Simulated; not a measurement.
# CH4FSbSi, SMILES F[CH]1[SiH2][SbH]1: harmonic frequencies at the relaxed geometry

Program: the DFT code, driven from Python.

Script `run_freq.py`:
```python
from dataclasses import dataclass

import dft as az
from ase import Atoms
import numpy as np


@dataclass(frozen=True)
class Settings:
    basis_set: str = "def2-SVP"
    functional: str = "b3lyp"


opts = Settings()

atoms = Atoms(["F", "C", "Si", "Sb", "H", "H", "H", "H"], positions=[
    [-1.4266, -1.1081, 0.1635],
    [-0.4172, -0.3932, 0.7247],
    [0.089, 1.0652, -0.2965],
    [1.5664, -1.0687, 0.0127],
    [-0.5031, -0.2007, 1.7957],
    [-0.5916, 1.1931, -1.5649],
    [0.5677, 2.2062, 0.5495],
    [0.8076, -1.751, -1.4404],
])
geometry = az.Crystal.molecule_from_ase(atoms)

setup = geometry.calculation()
setup = setup.basis(gaussian=opts.basis_set)
setup = setup.functional(opts.functional)
symbols = [site.symbol for site in geometry.cartesian_sites]
start = np.array([site.position_ang for site in geometry.cartesian_sites], dtype=float)
summary = setup.relax(force_tolerance=0.003).run(threads=1, pin="off").report
end = np.array(summary["positions_ang"])

print("bond        before    after (A)")
for i, j in [(0, 1), (1, 2), (1, 3), (1, 4), (2, 3), (2, 5), (2, 6), (3, 7)]:
    d0, d1 = (np.linalg.norm(xyz[i] - xyz[j]) for xyz in (start, end))
    print(f"{symbols[i]}{i}-{symbols[j]}{j}".ljust(10), f"{d0:8.4f} {d1:8.4f}")

minimum = az.Crystal.molecule()
for symbol, xyz in zip(symbols, end):
    minimum = minimum.atom(symbol, xyz.tolist())
vibrating = (
    minimum.calculation()
    .basis(gaussian=opts.basis_set)
    .functional(opts.functional)
    .phonons(temperatures=(298.15, 498.15, 100))
)
vib = vibrating.run(threads=1, pin="off").report["vibrations"]
sums = vib["harmonic_sums"]
modes = [m["omega_inv_cm"] for m in sums["modes_at_gamma"] if m["rigid_motion"] == "no"]
for number, w in enumerate(modes, start=1):
    print(f"mode {number:2d} {w:9.1f} 1/cm {w / 8065.544 * 1000:8.2f} meV")
print("imaginary modes:", sum(w < 0 for w in modes), " zero-point energy:", round(sums["zero_point_energy_ev"], 4), "eV")
print("T (K)   F_vib (eV)   S_vib (meV/K)   C_vib (meV/K)")
for row in zip(sums["temperatures_k"], sums["vibrational_free_energy_ev"], vib["entropy_ev_per_k"], vib["heat_capacity_ev_per_k"]):
    print(f"{row[0]:6.1f} {row[1]:11.4f} {1000 * row[2]:13.4f} {1000 * row[3]:15.4f}")
```

`python run_freq.py` gives:
```text
bond        before    after (A)
F0-C1        1.3583   1.3641
C1-Si2       1.8510   1.8744
C1-Sb3       2.2131   2.3202
C1-H4        1.0915   1.1008
Si2-Sb3      2.6138   2.5719
Si2-H5       1.4451   1.4832
Si2-H6       1.4989   1.4885
Sb3-H7       1.7756   1.7254
mode  1     186.1 1/cm    23.07 meV
mode  2     233.6 1/cm    28.96 meV
mode  3     292.6 1/cm    36.28 meV
mode  4     343.7 1/cm    42.61 meV
mode  5     432.9 1/cm    53.67 meV
mode  6     532.9 1/cm    66.07 meV
mode  7     559.3 1/cm    69.34 meV
mode  8     605.3 1/cm    75.05 meV
mode  9     619.6 1/cm    76.82 meV
mode 10     742.8 1/cm    92.09 meV
mode 11     881.6 1/cm   109.30 meV
mode 12     914.8 1/cm   113.42 meV
mode 13    1126.2 1/cm   139.63 meV
mode 14    1320.1 1/cm   163.67 meV
mode 15    1912.4 1/cm   237.10 meV
mode 16    2223.4 1/cm   275.66 meV
mode 17    2268.5 1/cm   281.26 meV
mode 18    3099.3 1/cm   384.26 meV
imaginary modes: 0  zero-point energy: 1.1341 eV
T (K)   F_vib (eV)   S_vib (meV/K)   C_vib (meV/K)
 298.1      1.0865        0.4427          0.6422
 398.1      1.0316        0.6524          0.8067
 498.1      0.9565        0.8469          0.9282
```

The frequencies are harmonic and unscaled, in a modest basis. The result belongs to the one conformer reached from this start, and soft torsions count as harmonic oscillators. def2 sets replace the cores of elements past krypton by effective core potentials. b3lyp holds the VWN-RPA fit, as in Gaussian; the form of ORCA and Turbomole is b3lyp5. The whole script took 3.8 min on 1 thread of Arm Neoverse V2, on a shared host, peak memory 0.28 GiB.

(Lines on the test bed's own set-up are left out of the output.)
